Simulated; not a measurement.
# RbO3: one candidate structure, part 3 of 4

Aim: relax RbO3 from this start, GeP3 type (R-3m, No. 166), and see where it ends.

DFT PBE, scalar-relativistic, plane waves, PAW.

## Step 4: The relaxation (candidate A)

input.yaml

```yaml
crystal:
  lattice:
    - [3.6338558412, 2.0980076481, 3.842658031]
    - [-3.6338558412, 2.0980076481, 3.842658031]
    - [0.0, -4.1960152963, 3.842658031]
  atoms:
    - { symbol: Rb, position: [0.2383223653, 0.2383223653, 0.2383223653] }
    - { symbol: Rb, position: [0.7616776347, 0.7616776347, 0.7616776347] }
    - { symbol: O, position: [0.8553056283, 0.2231391424, 0.8553056283], spin: 0.27 }
    - { symbol: O, position: [0.8553056283, 0.8553056283, 0.2231391424], spin: 0.27 }
    - { symbol: O, position: [0.2231391424, 0.8553056283, 0.8553056283], spin: 0.27 }
    - { symbol: O, position: [0.1446943717, 0.7768608576, 0.1446943717], spin: 0.27 }
    - { symbol: O, position: [0.7768608576, 0.1446943717, 0.1446943717], spin: 0.27 }
    - { symbol: O, position: [0.1446943717, 0.1446943717, 0.7768608576], spin: 0.27 }
basis:
  ecutwfc: 420
kpoints:
  mp_grid: { grid: [6, 6, 6] }
hamiltonian:
  xc: pbe
scf:
  occupations: { method: gaussian, width: 0.02 }
output:
  forces: true
  stress: true
  eigenvalues: true
  populations: true
  write_density: true
  write_potential: true
  elf: true
  volumetric_format: npy
magnetization:
  spin_polarized: true
relax:
  adjacent_minimum: "off"
  f_tol: 0.01
  max_steps: 80
  cell: { stress_tol: 0.05 }
```

Command:

```bash
$ dft run input.yaml --threads 1 --pin off --max-ram 2560MiB --backend cpu --events-out ev --progress --plain --runs-dir out
```

Standard output:

```text
Warning: RAYON_NUM_THREADS=1 ignored (pool sized by the plan → 1); use --threads N
Engine: dft, aarch64-unknown-linux-gnu
Pseudopotentials: kind: paw
Pseudopotential: Rb, paw, valence charge 9, recommended cutoff 420 eV (normal), Rb.paw
Pseudopotential: O, paw, valence charge 6, recommended cutoff 420 eV (normal), O.paw
Functional definition: PBE
  parameter kappa = 0.804
  parameter beta = 0.06672455060314922
  exchange = pbe_x(kappa = kappa, mu = beta*pi^2/3)
  correlation = pbe_c(beta = beta)
Crystal: 8 atoms, lattice volume = 175.775 Å³
Basis set: ecut = 420 eV, 3463 PW (Γ), exchange–correlation on 80×80×80 points (8 copies of the dense FFT grid, shifted against one another)
Bands: 36, of which v1, the nominal top of the filled ones, is band 27 counted from 1 (26 counted from 0)
Symmetry: 12 space group operations
Space group: R-3m (ITA 166), of the structure as read, at distance tolerance 5.6e-5 Å
Magnetic group: BNS 166.97 (UNI 1327), of the structure as read, at distance tolerance 5.6e-5 Å
k-points: 32 of 216
Non-local potential: Rb, projectors of the file, l = 0: 3, l = 1: 2, l = 2: 2
Non-local potential: O, projectors of the file, l = 0: 2, l = 1: 2, l = 2: 1
PAW form: soft (Blöchl's): semilocal exchange-correlation on the pseudo side does not see the compensation charge
PAW one-centre angular grid: Rb, 110 points (default); XC on 64 Gauss nodes
PAW one-centre angular grid: O, 110 points (default); XC on 64 Gauss nodes
Initial density: superposition of atomic densities (chi_scale 0.1, normalization cell, long waves kept (reshape's long-wave potential 0.03 eV rms))
Starting moments: Σ|m| = 1.62 μB on 6 of 8 sites
Initial wavefunctions: pseudopotential atomic-orbital guess
Functional: x = pbe(κ = 0.804, μ = 0.2195149727645171), c = pbe(β = 0.06672455060314922)
SCF iter   1: F=—  HF=-9932.485527 eV  |F-HF|=—  |Δ(HF+E_count)|=         —  Δρ=6.20e-2 (↑6.20e-2 ↓4.91e-2)  dr2=2.54e1  dr2_m=2.26e-1  M=0.382 μB ∫|m|=0.430 μB  β_m=0.30  ethr=3.10e-3  ⟨swp⟩=7.6  Hψ=11639  notcnv=0
preconditioner: auto → none  [metal: Δε(μ)=0.012 eV  Ē_g=12.372 eV  σ=0.020 eV  W_gap=0.32  n_scr=26 (ndim 8)  ℏωp=19.4 eV  f_vac=0.158  D(μ)=3.36/eV (n_scr^D=20)  sad-step TF]
SCF iter   2: F=—  HF=-9928.386936 eV  |F-HF|=—  |Δ(HF+E_count)|=    4.10e0  Δρ=3.33e-2 (↑3.33e-2 ↓3.25e-2)  dr2=9.22e0  dr2_m=6.61e-2  M=0.703 μB ∫|m|=0.729 μB  β_m=0.30  ethr=3.10e-3  ⟨swp⟩=3.0  Hψ=5009  notcnv=0  defer=271
SCF iter   3: F=—  HF=-9925.419048 eV  |F-HF|=—  |Δ(HF+E_count)|=    2.97e0  Δρ=1.56e-2 (↑1.51e-2 ↓1.56e-2)  dr2=1.17e0  dr2_m=1.54e-1  M=1.451 μB ∫|m|=1.464 μB  β_m=1.00  ethr=3.10e-3  ⟨swp⟩=3.9  Hψ=5124  notcnv=0  defer=262
SCF iter   4: F=—  HF=-9925.096979 eV  |F-HF|=—  |Δ(HF+E_count)|=   3.22e-1  Δρ=1.36e-2 (↑1.36e-2 ↓6.56e-3)  dr2=1.76e-1  dr2_m=1.16e-1  M=2.000 μB ∫|m|=2.022 μB  β_m=1.00  ethr=2.17e-3  ⟨swp⟩=3.1  Hψ=4914  notcnv=0  defer=239
SCF iter   5: F=—  HF=-9925.100775 eV  |F-HF|=—  |Δ(HF+E_count)|=   3.80e-3  Δρ=1.97e-3 (↑1.44e-3 ↓1.97e-3)  dr2=7.76e-3  dr2_m=1.70e-3  M=2.000 μB ∫|m|=2.040 μB  β_m=1.00  ethr=3.26e-4  ⟨swp⟩=2.7  Hψ=4301  notcnv=0  defer=234
SCF iter   6: F=—  HF=-9925.129249 eV  |F-HF|=—  |Δ(HF+E_count)|=   2.85e-2  Δρ=9.01e-4 (↑7.01e-4 ↓9.01e-4)  dr2=2.06e-3  dr2_m=1.05e-4  M=2.000 μB ∫|m|=2.044 μB  β_m=0.30  ethr=1.44e-5  ⟨swp⟩=2.4  Hψ=3576  notcnv=0  defer=234
Mixer restart at iter 6: flushing history
spin-set hold released at iteration 6 (site moments contracting): the magnetisation degrees of freedom join the quasi-Newton model from the next iteration; the mixer history was flushed
SCF iter   7: F=—  HF=-9925.146650 eV  |F-HF|=—  |Δ(HF+E_count)|=   1.74e-2  Δρ=6.03e-4 (↑4.73e-4 ↓6.03e-4)  dr2=9.09e-4  dr2_m=1.06e-4  M=2.000 μB ∫|m|=2.045 μB  β_m=0.65  ethr=3.81e-6  ⟨swp⟩=2.0  Hψ=3575  notcnv=0  defer=234
SCF iter   8: F=—  HF=-9925.164784 eV  |F-HF|=—  |Δ(HF+E_count)|=   1.81e-2  Δρ=2.55e-4 (↑1.13e-4 ↓2.55e-4)  dr2=1.77e-4  dr2_m=1.69e-5  M=2.000 μB ∫|m|=2.047 μB  β_m=0.58  ethr=1.68e-6  ⟨swp⟩=2.4  Hψ=4047  notcnv=0  defer=234
SCF iter   9: F=—  HF=-9925.164731 eV  |F-HF|=—  |Δ(HF+E_count)|=   5.24e-5  Δρ=1.06e-4 (↑1.06e-4 ↓7.33e-5)  dr2=5.55e-6  dr2_m=1.11e-5  M=2.000 μB ∫|m|=2.047 μB  β_m=0.67  ethr=3.28e-7  ⟨swp⟩=2.1  Hψ=3280  notcnv=0  defer=234
SCF iter  10: F=—  HF=-9925.164672 eV  |F-HF|=—  |Δ(HF+E_count)|=   5.94e-5  Δρ=2.79e-5 (↑2.79e-5 ↓2.52e-5)  dr2=8.74e-7  dr2_m=9.79e-7  M=2.000 μB ∫|m|=2.047 μB  β_m=0.67  ethr=1.03e-8  ⟨swp⟩=2.0  Hψ=3936  notcnv=0  defer=234
SCF iter  11: F=—  HF=-9925.164672 eV  |F-HF|=—  |Δ(HF+E_count)|=   2.98e-7  Δρ=6.18e-6 (↑6.18e-6 ↓5.96e-6)  dr2=3.52e-8  dr2_m=5.45e-8  M=2.000 μB ∫|m|=2.047 μB  β_m=0.69  ethr=1.85e-10  ⟨swp⟩=15.7  Hψ=19746  notcnv=0
iter 12 did not close the SCF: its close was put off until two iterations running show no level that it waits for move by more than its bar (scf_convergence_deferred on its scf_iter line)
SCF iter  12: F=-9925.164672 eV  HF=-9925.164672 eV  |F-HF|=1.24e-9  |Δ(HF+E_count)|=   3.13e-8  Δρ=1.52e-6 (↑1.52e-6 ↓1.26e-6)  dr2=4.87e-10  dr2_m=2.91e-9  M=2.000 μB ∫|m|=2.047 μB  β_m=0.82  ethr=6.52e-11  ⟨swp⟩=8.5  Hψ=13305  notcnv=0
SCF iter  13: F=-9925.164672 eV  HF=-9925.164672 eV  |F-HF|=4.73e-11  |Δ(HF+E_count)|=   1.80e-9  Δρ=2.77e-7 (↑2.03e-7 ↓2.77e-7)  dr2=1.27e-10  dr2_m=6.66e-11  M=2.000 μB ∫|m|=2.047 μB  ethr=1.00e-12  ⟨swp⟩=4.9  Hψ=11421  notcnv=0
SCF 1 converged in 13 iterations: F = -9925.164672 eV  dr2 = 1.27e-10
relax step   1: F+E_penalty+E_count = -9925.16467216 eV  Δ(F+E_penalty+E_count) = +0.000e0 eV  max|allowed force component| = 1.560e-2 eV/Å  Δτ_max = 0.0000 Å  P = +0.082 GPa  Ω = 175.775 Å³  (13 SCF iters, dr2 threshold 1.00e-7 eV, accepted)
[... from here on, the SCF cycles and remarks between the steps are left out, and one step in 2 is shown ...]
relax step   2: F+E_penalty+E_count = -9925.16500223 eV  Δ(F+E_penalty+E_count) = -3.301e-4 eV  max|allowed force component| = 8.702e-3 eV/Å  Δτ_max = 0.0036 Å  P = -0.005 GPa  Ω = 176.149 Å³  energy of the carried Pulay correction = -1.042e-3 eV  (5 SCF iters, dr2 threshold 1.66e-7 eV, accepted)
relax step   4: F+E_penalty+E_count = -9925.16613064 eV  Δ(F+E_penalty+E_count) = -3.063e-4 eV  max|allowed force component| = 4.237e-3 eV/Å  Δτ_max = 0.0013 Å  P = -0.002 GPa  Ω = 176.018 Å³  energy of the carried Pulay correction = -6.766e-4 eV  (6 SCF iters, dr2 threshold 7.45e-9 eV, accepted)
relax step   6: F+E_penalty+E_count = -9925.16989384 eV  Δ(F+E_penalty+E_count) = +1.372e-4 eV  max|allowed force component| = 2.973e-3 eV/Å  Δτ_max = 0.0293 Å  P = -0.002 GPa  Ω = 176.184 Å³  energy of the carried Pulay correction = -2.248e-3 eV  (6 SCF iters, dr2 threshold 1.13e-7 eV, accepted)
relax step   8: F+E_penalty+E_count = -9925.17246594 eV  Δ(F+E_penalty+E_count) = +8.006e-4 eV  max|allowed force component| = 2.112e-3 eV/Å  Δτ_max = 0.0156 Å  P = +0.001 GPa  Ω = 176.351 Å³  energy of the carried Pulay correction = -1.483e-3 eV  (6 SCF iters, dr2 threshold 4.28e-8 eV, accepted)
relax step  10: F+E_penalty+E_count = -9925.17371004 eV  Δ(F+E_penalty+E_count) = +5.028e-4 eV  max|allowed force component| = 7.551e-4 eV/Å  Δτ_max = 0.0074 Å  P = +0.002 GPa  Ω = 176.404 Å³  energy of the carried Pulay correction = -6.919e-4 eV  (6 SCF iters, dr2 threshold 1.19e-8 eV, accepted)
relax step  11: F+E_penalty+E_count = -9925.17448233 eV  Δ(F+E_penalty+E_count) = -7.723e-4 eV  max|allowed force component| = 9.283e-4 eV/Å  Δτ_max = 0.0000 Å  P = +0.007 GPa  Ω = 176.404 Å³  stress off target by 3.45e-2 GPa  SCF on the basis re-selected at this cell (its energy is not comparable with the rows above)  (5 SCF iters)
[... 1 line left out ...]
WARN: The input density's exchange-correlation potential varies sharply where the density is thin. Do not read a vacuum level from v_tot or v_xc, or from such a field of the output density. On a cell that repeats whose density bears no net charge and no dipole along the vacuum's axis use v_es (v_loc + v_h of the components); under efield.dipole_correction with no amplitude use v_es + v_field, which holds any external_charges[].barrier, or the levels of the report's work_function block, which leave it out; under a non-zero efield.amplitude the vacuum is tilted and has no level; on a cell that repeats and bears such a dipole with no correction it is tilted too, and efield.dipole_correction with no amplitude gives each side of its ramp a level where efield: is served; in a cell that repeats whose density bears a net charge (total_charge, or a fill off its count) it is curved and has none; of a slab under crystal.periodic whose density bears no net charge use v_es, which has a level on each side, short of where the two are joined; of another it falls or rises all the way out and has none; of a slab beside external_charges read slab_vacuum_level instead, which it has where they leave it neutral. The grid or the basis barely resolves most such structure, and the values can differ between equally converged runs; as a rule a tighter scf.convergence.dr2_threshold does not remove it. Where the density itself ripples (under the LDA too) a higher basis.ecutwfc lessens it. The files hold the spikes' plane waves up to the density's cutoff. Files: v_tot and the like, and their columns of v_z.tsv (output.write_potential); v_xc and the like, and their columns of v_comp_z.tsv (output.write_potential_components); where files of the output density stand in their place, no point of their own thin density is over the threshold below, and this is of outcome.potential() and, of a run that writes arrays (npy), the arrays of these names. Measured: with its Gaussian average of σ = 0.25 Å subtracted twice, the exchange-correlation potential is over 0.1 eV at 37 of the grid points where the equally averaged density (valence and model cores) is under 1e-3 e/Å³, and 3.71 eV at the most among them, at an averaged density of 9.0e-4 e/Å³. See output.write_potential in the manual, Limitations
SCF converged after 5 iterations
Magnetization: 2.0000 μB (28.0000 up, 26.0000 down)
Absolute magnetization: 2.0489 μB (∫|ρ↑−ρ↓|, with the PAW one-centre terms)
Spin contamination: 0.0047 ħ² per cell (⟨S²⟩ above its minimum at these occupations)
Per-site moments (μB) at R_I (Å): [(0.004466731993798697, 1.220594046714118), (0.004466731993798665, 1.2205940467141185), (0.24816560060475487, 0.6705514605359968), (0.24816560060475484, 0.6705514605359973), (0.24816560060475476, 0.6705514605359968), (0.2481656006047549, 0.6705514605359968), (0.2481656006047548, 0.6705514605359968), (0.2481656006047548, 0.6705514605359971)]
Free energy (F): -9925.174482 eV
Harris-Foulkes:  -9925.174482 eV  (|F-HF|=1.71e-10)
Internal energy: -9925.174482 eV  (E = F + TS)
E sigma→0 (E₀):  -9925.174482 eV
Fermi energy:    3.138086 eV
--- Per-component energies (eV) ---
  E_band       = -414.794952
  E_kinetic    = 1409.117940
  E_local      = -4736.463624  (includes V_loc(G=0)·N_el)
  E_nonlocal   = 635.703604
  E_hartree    = 1691.880903
  E_xc         = -698.087069
  E_vxc        = -830.551672  (∫ρ·V_xc dr)
  E_paw        = -6174.291678  (= ΣΔE_a)
  E_vpaw       = -276.376037  (= ΣTr[D̂ρ^β])
  E_aug_tail   = 0.012989  (compensation charges beyond the density's cutoff)
  E_ewald      = -2053.047549
  E_smearing   = -0.000000  (= −TS)
  E_closure    = -0.000000  (closes the sum)
  Σ components = -9925.174482   (vs F -9925.174482, Δ=0.00e0)
--- Forces (eV/Å), atoms counted from 1 ---
  atom   1  Rb    -0.00000000    -0.00000000     0.00069478
  atom   2  Rb     0.00000000     0.00000000    -0.00069478
  atom   3  O     -0.00080395     0.00046416     0.00005261
  atom   4  O      0.00000000    -0.00092832     0.00005261
  atom   5  O      0.00080395     0.00046416     0.00005261
  atom   6  O      0.00080395    -0.00046416    -0.00005261
  atom   7  O     -0.00080395    -0.00046416    -0.00005261
  atom   8  O     -0.00000000     0.00092832    -0.00005261
  max |Σ_I F_I| component: 2.02e-18 eV/Å
--- Stress (GPa, compression-positive) ---
       -0.007078       0.000000       0.000000
        0.000000      -0.007078      -0.000000
        0.000000      -0.000000       0.034480
  P = ⅓ Tr σ = 0.0068 GPa (0.068 kbar)
--- Band table (eV; the first three rows and the last of 64) ---
[... 4 lines left out ...]
--- Relaxed structure (7 steps of the walk, 7 accepted, 4 SCFs on fresh bases) ---
  F+E_penalty+E_count = -9925.17448233 eV   max|allowed force component| = 9.283e-4 eV/Å   (the final SCF, on the basis selected at the relaxed cell)
  cell:  # Å, volume = 176.4037 Å³
    - [3.5675782203045405, 2.059742245830519, 4.00101282932237]
    - [-3.5675782203045405, 2.059742245830519, 4.00101282932237]
    - [3.266603658228214e-18, -4.119484491713099, 4.001012829295569]
  atoms:
    - { symbol: Rb, position: [0.23165909376973431, 0.23165909376973431, 0.23165909376973431] }
    - { symbol: Rb, position: [0.7683409062302655, 0.7683409062302655, 0.7683409062302656] }
    - { symbol: O, position: [0.8538382397025985, 0.22840100327380475, 0.8538382397025985] }
    - { symbol: O, position: [0.8538382397025984, 0.8538382397025984, 0.22840100327380475] }
    - { symbol: O, position: [0.22840100327380475, 0.8538382397025985, 0.8538382397025985] }
    - { symbol: O, position: [0.14616176029740158, 0.7715989967261954, 0.14616176029740155] }
    - { symbol: O, position: [0.7715989967261954, 0.14616176029740158, 0.14616176029740155] }
    - { symbol: O, position: [0.14616176029740147, 0.14616176029740147, 0.7715989967261951] }
--- Löwdin populations: 8 sites ---
  site symbol       q [e]    m [muB]
     0     Rb      8.1659     0.0048
     1     Rb      8.1659     0.0048
     2      O      6.2465     0.3259
     3      O      6.2465     0.3259
     4      O      6.2465     0.3259
     5      O      6.2465     0.3259
     6      O      6.2465     0.3259
     7      O      6.2465     0.3259
  spilling = 0.003506 (of n_electrons = 54.000000)
```

It took 5.6 min on 1 thread of Arm Neoverse V1, shared host; peak memory 0.59 GiB.

Step by step:

```
step  energy from step 1 (eV/cell)  largest force component (eV/Å)  pressure (GPa)  volume (Å³)
   1                        0.0000                          0.0156            0.08       175.78
   2                       -0.0003                          0.0087            0.00       176.15
   3                       -0.0012                          0.0109           -0.01       176.12
   4                       -0.0015                          0.0042            0.00       176.02
   5                       -0.0054                          0.0029            0.03       176.02
   6                       -0.0052                          0.0030            0.00       176.18
   7                       -0.0086                          0.0033            0.02       176.18
   8                       -0.0078                          0.0021            0.00       176.35
   9                       -0.0095                          0.0023            0.01       176.35
  10                       -0.0090                          0.0008            0.00       176.40
  11                       -0.0098                          0.0009            0.01       176.40
```

Step 1 is the start. Steps 5, 7, 9, 11 each repeat the geometry before them on a plane-wave basis chosen anew, so the energy can jump there without any move.

Lengths and angles in the start's conventional setting:

|  | before | after | change |
| --- | --- | --- | --- |
| a (Å) | 7.268 | 7.135 | -1.8 % |
| b (Å) | 7.268 | 7.135 | -1.8 % |
| c (Å) | 11.528 | 12.003 | +4.1 % |
| volume (Å³/atom) | 21.97 | 22.05 | +0.4 % |
| shortest distance (Å) | 1.625 | 1.626 | 0.0 % |
| space group (0.01 Å) | R-3m | R-3m | same |

Forces and stress were held to the start's 12 operations: a distortion of lower symmetry was not tested.

Site by site:

```
atom  moment in the atom's sphere (μB)  Löwdin electrons
 Rb1                              0.00              8.17
 Rb2                              0.00              8.17
  O3                              0.25              6.25
  O4                              0.25              6.25
  O5                              0.25              6.25
  O6                              0.25              6.25
  O7                              0.25              6.25
  O8                              0.25              6.25
```

The Löwdin counts miss 0.19 of the 54 electrons, which the atomic orbitals do not span, so they are no charges.

Axes a, b and c in the maps are those of this run's conventional cell (a, b, c = 7.135, 7.135, 12.003 Å).

Density in a lattice plane of the grid's cell (edges 7.14 and 7.14 Å, at 0.021 of the third edge), which holds O.

Ten even steps from '0' (0.01 e/Å³) to '9' (7.23 e/Å³):
```
001342000000000001342100
015873000000000015873000
137851000000000038851000
124310000000000124311221
000000000000000000012421
000000000000000000012210
000000000000000000001000
000000000000000000000000
000000000000000000000000
000000000000000000000000
000000000000000000000000
000000000000000000000000
000121000000000000000000
002673000000000000000000
026962000000000000000000
136621111000000000000111
112112331000000000002321
000012320000000000013310
000011100000000000011100
000011000000000000011000
```
Columns run along the first of these edges and rows up along the second, over one cell in 24 and 20 even steps from the bottom left corner. Atoms in the plane (fractional): O at (0.12, 0.88), O at (0.75, 0.88), O at (0.12, 0.25).

ELF in the same plane.

Ten even steps from '0' (0.00) to '9' (0.91):
```
037777631000000246778620
267568741000002687568511
476699720000015897576454
467997200000027998755785
357762001210026775358985
124310023310013321489983
011000234310001003799851
000001222100000002455310
000000000000000000000000
000000000000000001110000
000122210000001356653100
002578741000015788873000
026899741000037999851000
158888621210158998610121
366466346630158885103664
477774689830146630049985
478647999720022101489985
233368998410000003799873
000256653100000012466531
001344310000000001344310
```
Columns run along the first of these edges and rows up along the second, over one cell in 24 and 20 even steps from the bottom left corner. Atoms in the plane (fractional): O at (0.12, 0.88), O at (0.75, 0.88), O at (0.12, 0.25).

Both are smooth fields of the valence electrons: close to the nuclei they are not physical.

Spin density (up less down) in a lattice plane of the grid's cell (edges 7.14 and 7.14 Å, at 0.021 of the third edge), which holds O.

Values in e/Å³, 12 rows by 12 columns:
```
 0.00  0.42  0.27  0.04  0.01  0.00  0.00  0.01  0.04  0.27  0.42  0.00
 0.00  0.27  0.12  0.01  0.00  0.00  0.00  0.01  0.12  0.27  0.00  0.14
 0.02  0.04  0.01  0.00  0.00  0.00  0.00  0.01  0.04  0.02  0.11  0.11
 0.01  0.01  0.00  0.00  0.00  0.00  0.00  0.01  0.01  0.01 -0.01  0.01
 0.00  0.00  0.00  0.00  0.00  0.00  0.00  0.00  0.00  0.00  0.00  0.00
 0.00  0.00  0.00  0.00  0.00  0.00  0.00  0.00  0.00  0.00  0.00  0.00
 0.00  0.01  0.01  0.01  0.01  0.00  0.00  0.00  0.00  0.00  0.00  0.00
 0.01  0.04  0.12  0.04  0.01  0.00  0.00  0.00  0.00  0.00  0.00  0.00
 0.02  0.27  0.27  0.02  0.01  0.00  0.00  0.00  0.00  0.00  0.00  0.01
 0.00  0.42  0.00  0.11 -0.01  0.00  0.00  0.00  0.00  0.00 -0.01  0.11
 0.00  0.00  0.14  0.11  0.01  0.00  0.00  0.00  0.00  0.01  0.11  0.14
 0.00  0.00  0.00  0.02  0.01  0.00  0.00  0.00  0.01  0.02  0.00  0.00
```
Columns run along the first of these edges and rows up along the second, over one cell in 12 and 12 even steps from the bottom left corner. Atoms in the plane (fractional): O at (0.12, 0.88), O at (0.75, 0.88), O at (0.12, 0.25).

Maxima of ELF outside the ion cores: 0.92 beside O, off the lines to its neighbours, 0.6 Å from O.

(Part 3 of 4 ends here.)
